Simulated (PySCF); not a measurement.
# C6H13B: a tour of settings, part 2 of 2

PySCF 2.14.0. Atoms count from 0. The steps go on from the part before.

## 4. NMR shieldings: PBE/pcSseg-1 in chloroform

The job: settings as JSON, then the geometry in Å.

```
{"job": {"kind": "nmr", "xc": "PBE", "basis": "pcSseg-1", "solvent": "chloroform", "pop": true}, "charge": 0, "multiplicity": 1}
C     -2.589616     0.164898     0.130807
C     -1.443965     0.369524    -0.853850
C     -0.148891    -0.301609    -0.400146
C      0.464411     0.304817     0.876497
B      2.006890     0.018661     0.773764
C      2.270640    -0.494433    -0.690012
C      0.967226    -0.200084    -1.448292
H     -2.355114     0.609309     1.094730
H     -2.777693    -0.896394     0.279674
H     -3.501440     0.625003    -0.243927
H     -1.266667     1.439974    -0.987707
H     -1.731874    -0.039337    -1.826180
H     -0.352441    -1.362205    -0.213616
H     -0.034415    -0.047787     1.779427
H      0.316452     1.390260     0.857948
H      2.802054     0.156735     1.617569
H      3.143110    -0.091379    -1.204754
H      2.425312    -1.577603    -0.646377
H      0.999294     0.819155    -1.840174
H      0.801580    -0.876826    -2.287507
```

With the program's defaults for keys left out, this is: GIAO PBE/pcSseg-1 NMR shielding, non-relativistic, IEF-PCM chloroform.

The log of the run:

```text
coarse grid: 15664 points
cycle   1  E = -260.6912319281  dE =  3.996e-01  |g| = 7.121e-01  |ddm| = 3.845e+00
cycle   2  E = -260.4822650912  dE =  2.090e-01  |g| = 1.129e+00  |ddm| = 1.880e+00
cycle   3  E = -260.8338118680  dE = -3.515e-01  |g| = 8.551e-02  |ddm| = 1.300e+00
cycle   4  E = -260.8353172675  dE = -1.505e-03  |g| = 3.753e-02  |ddm| = 1.237e-01
cycle   5  E = -260.8356393318  dE = -3.221e-04  |g| = 8.814e-03  |ddm| = 3.584e-02
cycle   6  E = -260.8356578394  dE = -1.851e-05  |g| = 1.403e-03  |ddm| = 9.060e-03
cycle   7  E = -260.8356583452  dE = -5.059e-07  |g| = 4.481e-04  |ddm| = 1.741e-03
final grid: 148296 points
cycle   8  E = -260.8927153774  dE = -6.450e-05  |g| = 1.654e-02  |ddm| = 5.083e-02
cycle   9  E = -260.8926058236  dE =  1.096e-04  |g| = 2.618e-02  |ddm| = 4.023e-02
cycle  10  E = -260.8927878497  dE = -1.820e-04  |g| = 1.422e-03  |ddm| = 2.574e-02
cycle  11  E = -260.8927883235  dE = -4.738e-07  |g| = 4.370e-04  |ddm| = 1.779e-03
cycle  12  E = -260.8927883692  dE = -4.566e-08  |g| = 6.252e-05  |ddm| = 3.741e-04
cycle  13  E = -260.8927883700  dE = -8.923e-10  |g| = 2.651e-05  |ddm| = 8.927e-05
converged SCF energy = -260.8927883700

GIAO shielding tensors (ppm)
atom      isotropic    diamagn.    paramagn.     s11        s22        s33       span
  0 C      166.528     246.517     -79.989    153.831    162.119    183.635     29.804
  1 C      145.479     246.679    -101.199    129.044    142.664    164.730     35.686
  2 C      131.404     249.855    -118.452    106.896    128.858    158.457     51.561
  3 C      140.264     251.232    -110.968    116.037    143.278    161.477     45.440
  4 B       -2.615     190.740    -193.354    -82.170    -34.015    108.341    190.511
  5 C      146.161     253.462    -107.300    131.733    144.441    162.310     30.577
  6 C      142.152     249.464    -107.312    111.240    145.327    169.888     58.648
  7 H       30.381      30.800      -0.418     25.642     30.225     35.277      9.636
  8 H       30.775      30.149       0.626     26.936     28.761     36.628      9.692
  9 H       30.375      27.668       2.707     25.889     27.625     37.610     11.721
 10 H       30.567      32.268      -1.701     26.672     30.610     34.420      7.748
 11 H       29.591      31.264      -1.673     24.195     29.894     34.683     10.488
 12 H       29.899      34.899      -5.000     26.870     29.325     33.501      6.630
 13 H       29.193      31.899      -2.706     24.789     28.593     34.198      9.409
 14 H       31.030      31.816      -0.786     26.961     29.462     36.668      9.707
 15 H       23.061      29.802      -6.741     16.985     25.095     27.103     10.118
 16 H       29.491      28.975       0.516     24.727     28.193     35.552     10.825
 17 H       30.281      30.044       0.237     25.026     28.632     37.185     12.159
 18 H       30.408      32.767      -2.359     25.598     31.041     34.584      8.986
 19 H       29.389      31.793      -2.404     24.760     28.654     34.753      9.993
```

Wall time 39 s (1 thread of Arm Neoverse N1, shared host); peak memory 0.8 GiB.

The references, computed at this level on geometries of the same kind, shield at (ppm): ¹H TMS 31.62, ¹³C TMS 183.3. Their shielding less the atom's gives the shift. The references are single molecules in the same continuum. Atoms listed in one row are averaged.

| atoms | environment | σ (ppm) | δ (ppm) |
| --- | --- | --- | --- |
| C2 | sp3 CH in a ring | 131.4 | 51.9 |
| C3 | sp3 CH2 bonded to B | 140.3 | 43.0 |
| C6 | sp3 CH2 in a ring | 142.2 | 41.1 |
| C1 | sp3 CH2 | 145.5 | 37.8 |
| C5 | sp3 CH2 bonded to B | 146.2 | 37.1 |
| C0 | methyl carbon | 166.5 | 16.7 |
| H15 | hydrogen on a boron bonded to 2 C, in a 5-membered ring | 23.06 | 8.56 |
| H13 | hydrogen on an sp3 CH2 bonded to B | 29.19 | 2.43 |
| H19 | hydrogen on an sp3 CH2 in a ring | 29.39 | 2.23 |
| H16 | hydrogen on an sp3 CH2 bonded to B | 29.49 | 2.13 |
| H11 | hydrogen on an sp3 CH2 | 29.59 | 2.03 |
| H12 | hydrogen on an sp3 CH in a ring | 29.90 | 1.72 |
| H17 | hydrogen on an sp3 CH2 bonded to B | 30.28 | 1.34 |
| H18 | hydrogen on an sp3 CH2 in a ring | 30.41 | 1.21 |
| H7, H8, H9 | hydrogen on a methyl carbon | 30.51 | 1.11 |
| H10 | hydrogen on an sp3 CH2 | 30.57 | 1.05 |
| H14 | hydrogen on an sp3 CH2 bonded to B | 31.03 | 0.59 |
| B4 | boron bonded to 2 C, H, in a 5-membered ring | -2.6 | – |

The run also stored atomic charges by several schemes (e):

```csv
atoms,Mulliken,IAO,Hirshfeld,ESP fit
C0,-0.22,-0.42,-0.11,-0.16
C1,-0.17,-0.25,-0.06,-0.03
C2,-0.35,-0.10,-0.02,0.27
C3,-0.35,-0.41,-0.13,-0.28
B4,0.36,0.17,0.16,0.28
C5,-0.41,-0.41,-0.13,-0.16
C6,-0.12,-0.26,-0.06,-0.04
```

Mayer bond orders: C0–C1 1.08, C1–C2 1.04, C2–C3 1.02, C3–B4 1.02, B4–C5 1.01, C5–C6 1.07, C6–C2 1.02.

Ring of atoms C2, C3, B4, C5, C6: NICS(0) 1.4, NICS(1) -3.0, NICS(1)zz -2.1 ppm (means of both faces). The ring holds saturated atoms, so no π current runs round it: these values come from its σ bonds, any local π bonds and neighbouring rings, and say nothing of aromaticity.

## 5. Shielding tensors: CAM-B3LYP/3-21G

The job, as its differences from that of step 4:

```diff
@@ -1,2 +1,2 @@
-{"job": {"kind": "nmr", "xc": "PBE", "basis": "pcSseg-1", "solvent": "chloroform", "pop": true}, "charge": 0, "multiplicity": 1}
+{"job": {"kind": "nmr", "xc": "CAM-B3LYP", "basis": "3-21G", "pop": false, "scf": {"conv": 1e-07}}, "charge": 0, "multiplicity": 1}
 C     -2.589616     0.164898     0.130807
```

Method: GIAO CAM-B3LYP/3-21G NMR shielding, non-relativistic, gas phase.

The log of the run:

```text
final grid: 148296 points
cycle   1  E = -259.6918613020  dE =  8.020e-01  |g| = 3.398e-01  |ddm| = 3.942e+00
cycle   2  E = -259.7082255698  dE = -1.636e-02  |g| = 2.491e-01  |ddm| = 6.577e-01
cycle   3  E = -259.7240410541  dE = -1.582e-02  |g| = 2.594e-02  |ddm| = 2.986e-01
cycle   4  E = -259.7242416520  dE = -2.006e-04  |g| = 6.777e-03  |ddm| = 5.196e-02
cycle   5  E = -259.7242532262  dE = -1.157e-05  |g| = 1.289e-03  |ddm| = 8.544e-03
cycle   6  E = -259.7242537319  dE = -5.057e-07  |g| = 2.372e-04  |ddm| = 2.438e-03
cycle   7  E = -259.7242537538  dE = -2.190e-08  |g| = 5.851e-05  |ddm| = 5.098e-04
converged SCF energy = -259.7242537538

GIAO shielding tensors (ppm)
atom      isotropic    diamagn.    paramagn.     s11        s22        s33       span
  0 C      192.524     244.363     -51.839    181.842    188.867    206.864     25.023
  1 C      177.618     239.166     -61.548    164.173    173.865    194.816     30.643
  2 C      166.583     233.588     -67.005    142.743    166.076    190.930     48.187
  3 C      172.104     242.930     -70.825    154.538    174.507    187.269     32.731
  4 B       38.741     189.045    -150.304    -24.759      8.847    132.134    156.893
  5 C      177.199     248.155     -70.955    166.189    175.848    189.561     23.372
  6 C      174.089     242.595     -68.507    146.880    177.399    197.987     51.108
  7 H       31.826      29.036       2.790     26.756     31.757     36.966     10.210
  8 H       32.220      29.823       2.397     28.053     30.199     38.407     10.354
  9 H       31.996      30.697       1.299     27.173     29.135     39.679     12.506
 10 H       32.083      30.761       1.322     27.735     32.013     36.501      8.766
 11 H       31.275      32.123      -0.849     25.407     31.411     37.006     11.598
 12 H       31.445      30.968       0.477     28.210     30.680     35.443      7.233
 13 H       30.787      29.730       1.057     26.101     29.854     36.405     10.304
 14 H       32.367      29.415       2.952     27.989     30.594     38.517     10.528
 15 H       24.068      29.558      -5.489     18.515     25.361     28.329      9.813
 16 H       31.153      31.128       0.025     26.061     29.388     38.011     11.950
 17 H       31.881      30.309       1.571     26.453     29.889     39.300     12.847
 18 H       31.793      31.721       0.072     26.546     32.309     36.523      9.978
 19 H       31.068      32.602      -1.535     25.932     30.104     37.167     11.234
```

Wall time 17 s (1 thread of Arm Neoverse N1, shared host); peak memory 0.58 GiB.

Key values: δ C2 41.8, C3 36.3, C6 34.3, C5 31.2, H15 9.26, H13 2.54 ppm.

## 6. Indirect couplings: HCTH407/IGLO-II

The job, as its differences from that of step 5:

```diff
@@ -1,2 +1,2 @@
-{"job": {"kind": "nmr", "xc": "CAM-B3LYP", "basis": "3-21G", "pop": false, "scf": {"conv": 1e-07}}, "charge": 0, "multiplicity": 1}
+{"job": {"kind": "j", "xc": "HCTH407", "basis": "IGLO-II", "scf": {"diis": false, "max_cycle": 66}}, "charge": 0, "multiplicity": 1}
 C     -2.589616     0.164898     0.130807
```

Level: HCTH407/IGLO-II indirect spin-spin coupling, non-relativistic, gas phase.

The log of the run:

```text
final grid: 148296 points
cycle   1  E = -261.2427031888  dE =  3.580e-01  |g| = 6.900e-01  |ddm| = 3.281e+00
cycle   2  E = -261.0331734222  dE =  2.095e-01  |g| = 1.113e+00  |ddm| = 1.705e+00
cycle   3  E = -260.6003112608  dE =  4.329e-01  |g| = 1.740e+00  |ddm| = 2.318e+00
cycle   4  E = -257.9228374530  dE =  2.677e+00  |g| = 3.461e+00  |ddm| = 6.688e+00
cycle   5  E = -249.5903640285  dE =  8.332e+00  |g| = 6.471e+00  |ddm| = 8.594e+00
cycle   6  E = -205.4897262725  dE =  4.410e+01  |g| = 9.184e+00  |ddm| = 1.306e+02
cycle   7  E = -173.2713353234  dE =  3.222e+01  |g| = 1.763e+01  |ddm| = 1.314e+02
cycle   8  E = -105.6779105322  dE =  6.759e+01  |g| = 1.492e+01  |ddm| = 9.028e+01
cycle   9  E = -26.4992588124  dE =  7.918e+01  |g| = 2.801e+01  |ddm| = 9.133e+01
cycle  10  E = 76.0195488093  dE =  1.025e+02  |g| = 2.983e+01  |ddm| = 3.684e+01
[... 46 cycles left out ...]
cycle  57  E = 148.9699066580  dE =  8.774e+01  |g| = 3.400e+01  |ddm| = 2.772e+01
cycle  58  E = 61.2340907119  dE = -8.774e+01  |g| = 3.057e+01  |ddm| = 2.772e+01
cycle  59  E = 148.9699066580  dE =  8.774e+01  |g| = 3.400e+01  |ddm| = 2.772e+01
cycle  60  E = 61.2340907119  dE = -8.774e+01  |g| = 3.057e+01  |ddm| = 2.772e+01
cycle  61  E = 148.9699066580  dE =  8.774e+01  |g| = 3.400e+01  |ddm| = 2.772e+01
cycle  62  E = 61.2340907119  dE = -8.774e+01  |g| = 3.057e+01  |ddm| = 2.772e+01
cycle  63  E = 148.9699066580  dE =  8.774e+01  |g| = 3.400e+01  |ddm| = 2.772e+01
cycle  64  E = 61.2340907119  dE = -8.774e+01  |g| = 3.057e+01  |ddm| = 2.772e+01
cycle  65  E = 148.9699066580  dE =  8.774e+01  |g| = 3.400e+01  |ddm| = 2.772e+01
cycle  66  E = 61.2340907119  dE = -8.774e+01  |g| = 3.057e+01  |ddm| = 2.772e+01
SCF not converged, last energy = 61.2340907119
```

Run time: 4.4 min. Hardware: 1 thread of Arm Neoverse N1, shared host; peak memory 0.66 GiB.

Why it failed: The SCF swings between two densities 87.74 Eh apart: plain iteration without DIIS overshoots. Cure: turn DIIS on. Numbers printed on the way are no properties of the molecule.

## 7. Side by side: NMR shifts

Shifts (ppm) of some atoms, chosen among heavy atoms and hydrogens apart, with basis size and wall time:

```
                       run    C2    C3    C6    C1    C5   H15   H14  functions  time
PBE/pcSseg-1 in chloroform  51.9  43.0  41.1  37.8  37.1  8.56  0.59        184  39 s
           CAM-B3LYP/3-21G  41.8  36.3  34.3  30.8  31.2  9.26  0.96         89  17 s
```

## 8. Outcome

What follows sums up all 2 parts.

```
                                                                         quantity                                                                 value
                                     largest coupling of the table (KT2/def2-SVP)                                              ¹J(B,H) B4–H15, 195.7 Hz
                                ¹³C shifts against TMS (PBE/pcSseg-1, chloroform)                                51.9, 43.0, 41.1, 37.8, 37.1, 16.7 ppm
¹H shifts against TMS (PBE/pcSseg-1, chloroform, means over atoms taken as alike)  8.56, 2.43, 2.23, 2.13, 2.03, 1.72, 1.34, 1.21, 1.11, 1.05, 0.59 ppm
                                       shieldings of B (PBE/pcSseg-1, chloroform)                                                           B4 -2.6 ppm
                                                         range of the shift of C2                                                      41.8 to 51.9 ppm
                                                    property runs in this session                       5, of which 1 failed and 1 gave unsound results
```

**Reading.** Single values in the summary come from the first sound run of each kind (PBE/pcSseg-1; KT2/def2-SVP), which need not be the best level. Of the pairs tabulated at KT2/def2-SVP, B4–H15 couples most strongly (195.7 Hz; Fermi contact 196.5 Hz). Couplings across rotatable bonds belong to this one conformer; where others are populated, the observed values are averages. At PBE/pcSseg-1: Shielding is most anisotropic at B4 (span 191 ppm, paramagnetic term -193 ppm). Among the atoms with a shift in every run: In ppm, C2 moves most: its shift spreads over 10.1 ppm, from 41.8 (CAM-B3LYP/3-21G) to 51.9 (PBE/pcSseg-1 in chloroform). Each shift counts from a reference computed in the same medium, and that reference moves with the solvent too, so shifts and shieldings show the solvent's effect differently. Couplings from bases without tight functions are rough.
